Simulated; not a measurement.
# Si on a two-dimensional sheet of InSb of the honeycomb type: a probe moved over the surface at fixed height

Aim: map the energy of Si on a two-dimensional sheet of InSb of the honeycomb type (2 atoms of substrate and one adsorbate in a 1 × 1 cell) over two coordinates, and find its wells, ridges and stiffness.

Computed with an electronic-structure code (DFT PBE+D3(BJ), scalar-relativistic, plane waves, PAW, unless a step's input says otherwise).

9 further runs of the same task are left out: 9 set aside as unsound or not needed. Runs told in other sessions of the task aren't counted.

## (1) The structure to begin with

Symmetry: P3m1, No. 156, trigonal system. Conventional cell: a = 4.645 Å, b = 4.645 Å, c = 17.875 Å, α = 90.00°, β = 90.00°, γ = 120.00°. In (site symmetry 3m) is surrounded by 3 Sb at 2.79 Å. Sb (site symmetry 3m) is surrounded by 3 In at 2.79 Å.

Structure file:

```
CELL_PARAMETERS angstrom
4.64532 0.00000 0.00000
-2.32266 4.02297 0.00000
0.00000 0.00000 17.87456
ATOMIC_POSITIONS crystal
In 0.33333 0.66667 0.26711
Sb 0.66667 0.33333 0.22378
```

This is the clean substrate in the cell of the map, relaxed beforehand with the same method.

## (2) Setting up the map

Atoms count from 1 in the order of the input.

Si is moved over the surface cell at a fixed height above a rigid substrate; the origin of the map has the adsorbate above In1; the height is held at 2.50 Å.

- position of Si3 along the first surface vector, from above In1: 9 values from 0.000 to 0.889, periodic
- position of Si3 along the second surface vector, from above In1: 9 values from 0.000 to 0.889, periodic

Nothing else is relaxed. Points are written as (first, second).

The two vectors of the plane (Å): (4.645, 0.000, 0.000); (-2.323, 4.023, 0.000).

Below, 8 of the grid's runs; all are launched alike.

## (3) Point (0/9, 0/9) of the map's two axes

The cell repeats along c, and a dipole correction in the vacuum removes the field between the copies.

Contents of input.yaml:

```yaml
crystal:
  lattice:
    - [4.6453220799, 0.0, 0.0]
    - [-2.32266104, 4.0229669299, 0.0]
    - [0.0, 0.0, 17.87455784]
  atoms:
    - { symbol: In, position: [0.3333333333, 0.6666666667, 0.2671147383] }
    - { symbol: Sb, position: [0.6666666667, 0.3333333333, 0.2237817593] }
    - { symbol: Si, position: [0.3333333333, 0.6666666667, 0.4069783379], spin: 2.0 }
basis:
  ecutwfc: 420
kpoints:
  mp_grid: { grid: [6, 6, 1] }
hamiltonian:
  xc: pbe
  pseudopotentials: { kind: paw, paw: { folder: soft_1 } }
  dispersion: d3bj
scf:
  occupations: { method: gaussian, width: 0.05 }
output:
  forces: true
  eigenvalues: true
  populations: true
magnetization:
  spin_polarized: true
efield:
  axis: 3
  dipole_correction: true
  ramp_width: 0.04
```

Started as:

```sh
> dft run input.yaml --threads 1 --pin off --max-ram 3072MiB --backend cpu --events-out ev --progress --plain --runs-dir out
```

Standard output (excerpt; [...] marks lines left out):

```text
Warning: RAYON_NUM_THREADS=1 ignored (pool sized by the plan → 1); use --threads N
[...]
Pseudopotentials: kind: paw
Pseudopotential: In, paw, valence charge 13, recommended cutoff 420 eV (normal), <dir>
Pseudopotential: Sb, paw, valence charge 15, recommended cutoff 420 eV (normal), <dir>
Pseudopotential: Si, paw, valence charge 4, recommended cutoff 420 eV (normal), <dir>
Functional definition: PBE
[...]
Crystal: 3 atoms, lattice volume = 334.039 Å³
Basis set: ecut = 420 eV, 6533 PW (Γ), exchange–correlation on 64×64×240 points (8 copies of the dense FFT grid, shifted against one another)
Bands: 21, of which v1, the nominal top of the filled ones, is band 16 counted from 1 (15 counted from 0)
Symmetry: 6 space group operations
k-points: 7 of 36 (time reversal used)
[...]
Starting moments: Σ|m| = 2 μB on 1 of 3 sites
[...]
SCF iter   1: F=—  HF=-12715.029908 eV  |F-HF|=—  |Δ(HF+E_count)|=         —  Δρ=9.17e-3 (↑9.17e-3 ↓8.49e-3)  dr2=8.67e-1  dr2_m=1.29e-1  M=0.940 μB ∫|m|=1.069 μB  β_m=0.30  ethr=2.68e-3  p=-0.000 e·Å  D=-4.40e-7 V/Å  ΔV_dip=0.00 eV  dr2_dipole=6.29e-2  V_vac-E_F(+/−)=5.15/5.15 eV  [...]
spin=Collinear: Resta preconditioning applied to the charge; magnetization (m = ρ↑ − ρ↓) channel mixes plain (no charge-response kernel on spin).
[...]
spin-set hold released at iteration 10 (site moments contracting): the magnetisation degrees of freedom join the quasi-Newton model from the next iteration; the mixer history was flushed
[...]
this state was not tested for a lower state beside it, because the mixer in use, unlike msr1, does not test its closes by its own steps (another_mixer; see scf.mixing.algorithm and scf.lower_state_search)
SCF converged after 26 iterations
Magnetization: 0.2199 μB (16.1099 up, 15.8901 down)
Absolute magnetization: 0.2241 μB (∫|ρ↑−ρ↓|, with the PAW one-centre terms)
Spin contamination: 0.0005 ħ² per cell (⟨S²⟩ above its minimum at these occupations)
Per-site moments (μB) at R_I (Å): [(0.001900700039929921, 1.0312500003138305), (0.030802927457881962, 1.1515287220995993), (0.0510290787576918, 1.0312500003138305)]
Free energy (F): -12715.216338 eV
[...]
E sigma→0 (E₀):  -12715.212576 eV
Entropy (-TS):   -0.007525 eV (-2.508 meV/atom)
Fermi energy:    -1.381374 eV
Dipole field:    D = -0.025817 V/Å  (p = -0.047658 e·Å, saw-weighted, corrected)
Work function:   Φ+ = 4.7789 eV   Φ− = 4.3175 eV
Levels:          The Fermi level and band energies are counted from a zero that moves with the ramp; work functions are not
[...]
--- Forces (eV/Å), atoms counted from 1 ---
  atom   1  In    -0.00000000    -0.00000000    -0.28839217
  atom   2  Sb     0.00000000     0.00000000    -0.16564752
  atom   3  Si    -0.00000000    -0.00000000     0.45404533
[...]
--- Band table (eV; the first three rows and the last of 14) ---
[... band rows left out ...]
[...]
--- Löwdin populations: 3 sites ---
  site symbol       q [e]    m [muB]
     0     In     13.0685    -0.0072
     1     Sb     14.8691     0.0790
     2     Si      3.9594     0.1460
  spilling = 0.003219 (of n_electrons = 32.000000)
```

Run time: 27 s. Hardware: 1 thread of Arm Neoverse V1, shared host; peak memory 0.47 GiB.

Read from this run: work function 4.78 eV (top face), 4.32 eV (bottom face); dipole along +c -0.048 e·Å per cell.

## (4) The run at (0/9, 6/9) of the map's two axes

Changes to input.yaml since step 3:

```diff
@@ -8,3 +8,3 @@
     - { symbol: Sb, position: [0.6666666667, 0.3333333333, 0.2237817593] }
-    - { symbol: Si, position: [0.3333333333, 0.6666666667, 0.4069783379], spin: 2.0 }
+    - { symbol: Si, position: [0.3333333333, 1.3333333333, 0.4069783379], spin: 2.0 }
 basis:
@@ -23,2 +23,6 @@
   populations: true
+  write_density: true
+  write_potential: true
+  elf: true
+  volumetric_format: npy
 magnetization:
```

Started as:

```sh
> dft run input.yaml --threads 1 --pin off --max-ram 3072MiB --backend cpu --events-out ev --progress --plain --runs-dir out
```

Standard output (excerpt; [...] marks lines left out):

```text
[...]
WARN: The output density's exchange-correlation potential varies sharply where the density is thin. Do not read a vacuum level from v_tot or v_xc, or from such a field of the output density. On a cell that repeats whose density bears no net charge and no dipole along the vacuum's axis use [...]
SCF converged after 22 iterations
Magnetization: 0.4439 μB (16.2219 up, 15.7781 down)
Absolute magnetization: 0.4711 μB (∫|ρ↑−ρ↓|, with the PAW one-centre terms)
Spin contamination: 0.0235 ħ² per cell (⟨S²⟩ above its minimum at these occupations)
Per-site moments (μB) at R_I (Å): [(-0.0007277552224349079, 1.1515287219861563), (0.007372756269812481, 1.1515287219861563), (0.2082481137546499, 1.2130353901415256)]
Free energy (F): -12715.400135 eV
[...]
E sigma→0 (E₀):  -12715.398860 eV
Entropy (-TS):   -0.002550 eV (-0.850 meV/atom)
Fermi energy:    -1.157632 eV
Dipole field:    D = 0.001034 V/Å  (p = 0.001908 e·Å, saw-weighted, corrected)
Work function:   Φ+ = 4.2417 eV   Φ− = 4.2602 eV
Levels:          The Fermi level and band energies are counted from a zero that moves with the ramp; work functions are not
[...]
--- Forces (eV/Å), atoms counted from 1 ---
  atom   1  In    -0.07295449    -0.10741947     1.11780979
  atom   2  Sb    -0.21287782    -0.13963097     0.15361249
  atom   3  Si     0.28583254     0.24704864    -1.27142510
[...]
--- Band table (eV; the first three rows and the last of 40) ---
  k-point 0 ↑: bands = ["-29.9734", "-29.9586", "-29.9424", "-29.9128", "-29.8979", "-15.7399", "-15.7294", "-15.6975", "-15.6457", "-15.6302", "-11.2677", "-8.3063", "-4.0787", "-1.9913", "-1.8907", "-1.2886", "-0.7494", "-0.3414", "0.0395", "1.9552", "2.3646"]
[...]
--- Löwdin populations: 3 sites ---
  site symbol       q [e]    m [muB]
     0     In     13.0598    -0.0089
     1     Sb     14.8978     0.0161
     2     Si      3.9587     0.4338
  spilling = 0.002616 (of n_electrons = 32.000000)
```

Wall time 69 s (1 thread of Arm Neoverse V1, shared host); peak memory 0.59 GiB.

Read from this run: work function 4.24 eV (top face), 4.26 eV (bottom face).

Site by site:

```csv
atom,moment in the atom's sphere (μB),Löwdin electrons
In1,0.00,13.06
Sb2,0.01,14.90
Si3,0.21,3.96
```

Density in a lattice plane of the grid's cell (edges 4.65 and 17.87 Å, at 0.333 of the third edge), which holds Sb and Si.

Values in e/Å³, 12 rows by 6 columns:
```
0.00 0.00 0.00 0.00 0.00 0.00
0.00 0.00 0.00 0.00 0.00 0.00
0.00 0.00 0.00 0.00 0.00 0.00
0.00 0.00 0.00 0.00 0.00 0.00
0.00 0.00 0.00 0.00 0.00 0.00
0.01 0.02 0.05 0.03 0.01 0.00
0.06 0.32 0.19 0.35 0.07 0.02
0.06 0.13 0.18 0.12 0.06 0.04
0.18 0.13 0.18 0.75 6.86 0.76
0.05 0.02 0.06 0.24 0.48 0.22
0.00 0.00 0.00 0.00 0.01 0.00
0.00 0.00 0.00 0.00 0.00 0.00
```
Columns run along the first of these edges and rows up along the second, over one cell in 6 and 12 even steps from the bottom left corner. Atoms in the plane (fractional): Sb at (0.67, 0.22), Si at (0.33, 0.41).

ELF in the same plane.

Ten even steps from '0' (0.00) to '9' (0.95):
```
000000
000000
000000
000000
000000
000000
000000
000000
001100
058830
499970
588850
277521
323545
524303
515404
204776
001442
000000
000000
```
Columns run along the first of these edges and rows up along the second, over one cell in 6 and 20 even steps from the bottom left corner. Atoms in the plane (fractional): Sb at (0.67, 0.22), Si at (0.33, 0.41).

Both are smooth fields of the valence electrons: close to the nuclei they are not physical.

Spin density (up less down) in a lattice plane of the grid's cell (edges 4.65 and 17.87 Å, at 0.333 of the third edge), which holds Sb and Si.

Ten even steps from ' ' (0.00 e/Å³) to '@' (0.03 e/Å³):
```
            
            
            
            
            
            
            
            
            
      ..    
    ..##::  
::@@..##::  
..**--      
  ..        
          ..
            
            
            
            
            
```
Columns run along the first of these edges and rows up along the second, over one cell in 6 and 20 even steps from the bottom left corner. Atoms in the plane (fractional): Sb at (0.67, 0.22), Si at (0.33, 0.41).

Maxima of ELF outside the ion cores: 0.96 beside Si, off the lines to its neighbours, 1.0 Å from Si; 0.76 beside Sb, off the lines to its neighbours, 1.5 Å from Sb; 0.64 on the Sb–In line, 1.3 Å from Sb.

## (5) Grid point (2/9, 6/9) of the map's two axes

Changes to input.yaml since step 4:

```diff
@@ -8,3 +8,3 @@
     - { symbol: Sb, position: [0.6666666667, 0.3333333333, 0.2237817593] }
-    - { symbol: Si, position: [0.3333333333, 1.3333333333, 0.4069783379], spin: 2.0 }
+    - { symbol: Si, position: [0.5555555556, 1.3333333333, 0.4069783379], spin: 2.0 }
 basis:
@@ -23,6 +23,2 @@
   populations: true
-  write_density: true
-  write_potential: true
-  elf: true
-  volumetric_format: npy
 magnetization:
```

Started as:

```sh
> dft run input.yaml --threads 1 --pin off --max-ram 3072MiB --backend cpu --events-out ev --progress --plain --runs-dir out
```

Standard output (excerpt; [...] marks lines left out):

```text
[...]
SCF converged after 22 iterations
Magnetization: 0.1993 μB (16.0997 up, 15.9003 down)
Absolute magnetization: 0.2157 μB (∫|ρ↑−ρ↓|, with the PAW one-centre terms)
Spin contamination: 0.0013 ħ² per cell (⟨S²⟩ above its minimum at these occupations)
Per-site moments (μB) at R_I (Å): [(0.0011019179844501783, 1.1515287219861563), (0.0021789754462548166, 1.1515287219861563), (0.11945647572977927, 1.3674320043026382)]
Free energy (F): -12715.617966 eV
[...]
E sigma→0 (E₀):  -12715.616595 eV
Entropy (-TS):   -0.002741 eV (-0.914 meV/atom)
Fermi energy:    -0.853039 eV
Dipole field:    D = -0.008273 V/Å  (p = -0.015272 e·Å, saw-weighted, corrected)
Work function:   Φ+ = 4.0048 eV   Φ− = 3.8569 eV
Levels:          The Fermi level and band energies are counted from a zero that moves with the ramp; work functions are not
[...]
--- Forces (eV/Å), atoms counted from 1 ---
  atom   1  In     0.00554585    -0.03589256     1.20433576
  atom   2  Sb    -0.09684273    -0.02343075     0.29559964
  atom   3  Si     0.09129820     0.05932030    -1.49993716
[...]
--- Band table (eV; the first three rows and the last of 40) ---
  k-point 0 ↑: bands = ["-30.0255", "-30.0127", "-30.0007", "-29.9906", "-29.9788", "-15.8977", "-15.8912", "-15.8658", "-15.8043", "-15.8028", "-11.3724", "-8.0214", "-4.0421", "-2.0969", "-2.0047", "-1.6353", "-0.2506", "0.0589", "0.1756", "2.0977", "2.2156"]
[...]
--- Löwdin populations: 3 sites ---
  site symbol       q [e]    m [muB]
     0     In     13.0262    -0.0019
     1     Sb     14.9031     0.0049
     2     Si      3.9871     0.1944
  spilling = 0.002613 (of n_electrons = 32.000000)
```

Run time: 62 s. Hardware: 1 thread of Arm Neoverse V1, shared host; peak memory 0.58 GiB.

Read from this run: work function 4.00 eV (top face), 3.86 eV (bottom face); dipole along +c -0.015 e·Å per cell.

## (6) Grid point (2/9, 8/9) of the map's two axes

Changes to input.yaml since step 5:

```diff
@@ -8,3 +8,3 @@
     - { symbol: Sb, position: [0.6666666667, 0.3333333333, 0.2237817593] }
-    - { symbol: Si, position: [0.5555555556, 1.3333333333, 0.4069783379], spin: 2.0 }
+    - { symbol: Si, position: [0.5555555556, 1.5555555556, 0.4069783379], spin: 2.0 }
 basis:
@@ -23,2 +23,6 @@
   populations: true
+  write_density: true
+  write_potential: true
+  elf: true
+  volumetric_format: npy
 magnetization:
```

Started as:

```sh
> dft run input.yaml --threads 1 --pin off --max-ram 3072MiB --backend cpu --events-out ev --progress --plain --runs-dir out
```

Standard output (excerpt; [...] marks lines left out):

```text
[...]
WARN: The output density's exchange-correlation potential varies sharply where the density is thin. Do not read a vacuum level from v_tot or v_xc, or from such a field of the output density. On a cell that repeats whose density bears no net charge and no dipole along the vacuum's axis use [...]
SCF converged after 20 iterations
Magnetization: 0.4443 μB (16.2222 up, 15.7778 down)
Absolute magnetization: 0.4561 μB (∫|ρ↑−ρ↓|, with the PAW one-centre terms)
Spin contamination: 0.0143 ħ² per cell (⟨S²⟩ above its minimum at these occupations)
Per-site moments (μB) at R_I (Å): [(0.001955343129634565, 1.1515287219861563), (0.011202932469184962, 1.1515287219861563), (0.18893082844540465, 1.17507149336201)]
Free energy (F): -12715.527785 eV
[...]
E sigma→0 (E₀):  -12715.526598 eV
Entropy (-TS):   -0.002374 eV (-0.791 meV/atom)
Fermi energy:    -1.213379 eV
Dipole field:    D = -0.001214 V/Å  (p = -0.002241 e·Å, saw-weighted, corrected)
Work function:   Φ+ = 4.3199 eV   Φ− = 4.2982 eV
Levels:          The Fermi level and band energies are counted from a zero that moves with the ramp; work functions are not
[...]
--- Forces (eV/Å), atoms counted from 1 ---
  atom   1  In    -0.05479713     0.06664950     1.04221356
  atom   2  Sb    -0.04329549     0.13486816     0.20670694
  atom   3  Si     0.09809255    -0.20151675    -1.24891633
[...]
--- Band table (eV; the first three rows and the last of 40) ---
  k-point 0 ↑: bands = ["-29.9802", "-29.9616", "-29.9499", "-29.9153", "-29.8994", "-15.7434", "-15.7301", "-15.7028", "-15.6507", "-15.6317", "-11.2975", "-8.3349", "-4.1004", "-2.0354", "-1.8583", "-1.4363", "-0.6012", "-0.4487", "0.0923", "2.0452", "2.4193"]
[...]
--- Löwdin populations: 3 sites ---
  site symbol       q [e]    m [muB]
     0     In     13.0497    -0.0038
     1     Sb     14.9006     0.0273
     2     Si      3.9622     0.4175
  spilling = 0.002731 (of n_electrons = 32.000000)
```

Wall time 62 s (1 thread of Arm Neoverse V1, shared host); peak memory 0.59 GiB.

From the log: work function 4.32 eV (top face), 4.30 eV (bottom face).

Per atom:

```csv
atom,moment in the atom's sphere (μB),Löwdin electrons
In1,0.00,13.05
Sb2,0.01,14.90
Si3,0.19,3.96
```

Density in a lattice plane of the grid's cell (edges 4.65 and 17.87 Å, at 0.333 of the third edge), which holds Sb.

Ten even steps from ' ' (0.00 e/Å³) to '@' (7.76 e/Å³):
```
            
            
            
            
            
            
            
            
            
            
            
            
            
            
        %%  
      ..@@..
            
            
            
            
```
Columns run along the first of these edges and rows up along the second, over one cell in 6 and 20 even steps from the bottom left corner. Atoms in the plane (fractional): Sb at (0.67, 0.22).

ELF in the same plane.

Values, 12 rows by 6 columns:
```
0.00 0.00 0.00 0.00 0.00 0.00
0.00 0.00 0.00 0.00 0.00 0.00
0.00 0.00 0.00 0.00 0.00 0.00
0.00 0.00 0.00 0.00 0.00 0.00
0.00 0.00 0.01 0.02 0.01 0.00
0.01 0.14 0.58 0.74 0.54 0.06
0.07 0.56 0.87 0.91 0.84 0.20
0.15 0.25 0.34 0.37 0.35 0.22
0.51 0.24 0.44 0.36 0.09 0.37
0.37 0.07 0.49 0.67 0.51 0.60
0.02 0.00 0.05 0.24 0.29 0.16
0.00 0.00 0.00 0.00 0.00 0.00
```
Columns run along the first of these edges and rows up along the second, over one cell in 6 and 12 even steps from the bottom left corner. Atoms in the plane (fractional): Sb at (0.67, 0.22).

Both are smooth fields of the valence electrons: close to the nuclei they are not physical.

Spin density (up less down) in a lattice plane of the grid's cell (edges 4.65 and 17.87 Å, at 0.333 of the third edge), which holds Sb.

Ten even steps from ' ' (0.00 e/Å³) to '@' (0.06 e/Å³):
```
            
            
            
            
            
            
            
            
            
            
  ..==--    
  ::@@++    
  ..::..    
            
            
            
            
            
            
            
```
Columns run along the first of these edges and rows up along the second, over one cell in 6 and 20 even steps from the bottom left corner. Atoms in the plane (fractional): Sb at (0.67, 0.22).

Maxima of ELF outside the ion cores: 0.97 beside Si, off the lines to its neighbours, 1.1 Å from Si; 0.76 beside Sb, off the lines to its neighbours, 1.6 Å from Sb; 0.63 on the Sb–In line, 1.3 Å from Sb.

## (7) Point (8/9, 4/9) of the map's two axes

Changes to input.yaml since step 6:

```diff
@@ -8,3 +8,3 @@
     - { symbol: Sb, position: [0.6666666667, 0.3333333333, 0.2237817593] }
-    - { symbol: Si, position: [0.5555555556, 1.5555555556, 0.4069783379], spin: 2.0 }
+    - { symbol: Si, position: [1.2222222222, 1.1111111111, 0.4069783379], spin: 2.0 }
 basis:
@@ -23,6 +23,2 @@
   populations: true
-  write_density: true
-  write_potential: true
-  elf: true
-  volumetric_format: npy
 magnetization:
```

Started as:

```sh
> dft run input.yaml --threads 1 --pin off --max-ram 3072MiB --backend cpu --events-out ev --progress --plain --runs-dir out
```

Standard output (excerpt; [...] marks lines left out):

```text
Warning: RAYON_NUM_THREADS=1 ignored (pool sized by the plan → 1); use --threads N
[...]
Pseudopotentials: kind: paw
Pseudopotential: In, paw, valence charge 13, recommended cutoff 420 eV (normal), <dir>
Pseudopotential: Sb, paw, valence charge 15, recommended cutoff 420 eV (normal), <dir>
Pseudopotential: Si, paw, valence charge 4, recommended cutoff 420 eV (normal), <dir>
Functional definition: PBE
[...]
Crystal: 3 atoms, lattice volume = 334.039 Å³
Basis set: ecut = 420 eV, 6533 PW (Γ), exchange–correlation on 64×64×240 points (8 copies of the dense FFT grid, shifted against one another)
Bands: 21, of which v1, the nominal top of the filled ones, is band 16 counted from 1 (15 counted from 0)
Symmetry: 2 space group operations
k-points: 13 of 36 (time reversal used)
[...]
Starting moments: Σ|m| = 2 μB on 1 of 3 sites
[...]
Per-site moments (μB) at R_I (Å): [(0.0035155829390546146, 1.151528721991169), (-0.0031600429274306337, 1.151528721991169), (0.4879836184203619, 1.419656971524924)]
Free energy (F): -12715.170095 eV
[...]
E sigma→0 (E₀):  -12715.168489 eV
Entropy (-TS):   -0.003211 eV (-1.070 meV/atom)
Fermi energy:    -1.135868 eV
Dipole field:    D = 0.003018 V/Å  (p = 0.005571 e·Å, saw-weighted, corrected)
Work function:   Φ+ = 4.1993 eV   Φ− = 4.2532 eV
Levels:          The Fermi level and band energies are counted from a zero that moves with the ramp; work functions are not
[...]
--- Forces (eV/Å), atoms counted from 1 ---
  atom   1  In    -0.14565833    -0.08409588     1.14327682
  atom   2  Sb    -0.22806738    -0.13167476     0.09660920
  atom   3  Si     0.37372461     0.21577000    -1.23987226
[...]
--- Band table (eV; the first three rows and the last of 26) ---
[... band rows left out ...]
[...]
--- Löwdin populations: 3 sites ---
  site symbol       q [e]    m [muB]
     0     In     13.0667     0.0012
     1     Sb     14.8993    -0.0166
     2     Si      3.9565     0.7730
  spilling = 0.002422 (of n_electrons = 32.000000)
```

It took 38 s on 1 thread of Arm Neoverse V1, shared host; peak memory 0.52 GiB.

From the log: work function 4.20 eV (top face), 4.25 eV (bottom face); dipole along +c 0.006 e·Å per cell.

[end of part 1 of 2]
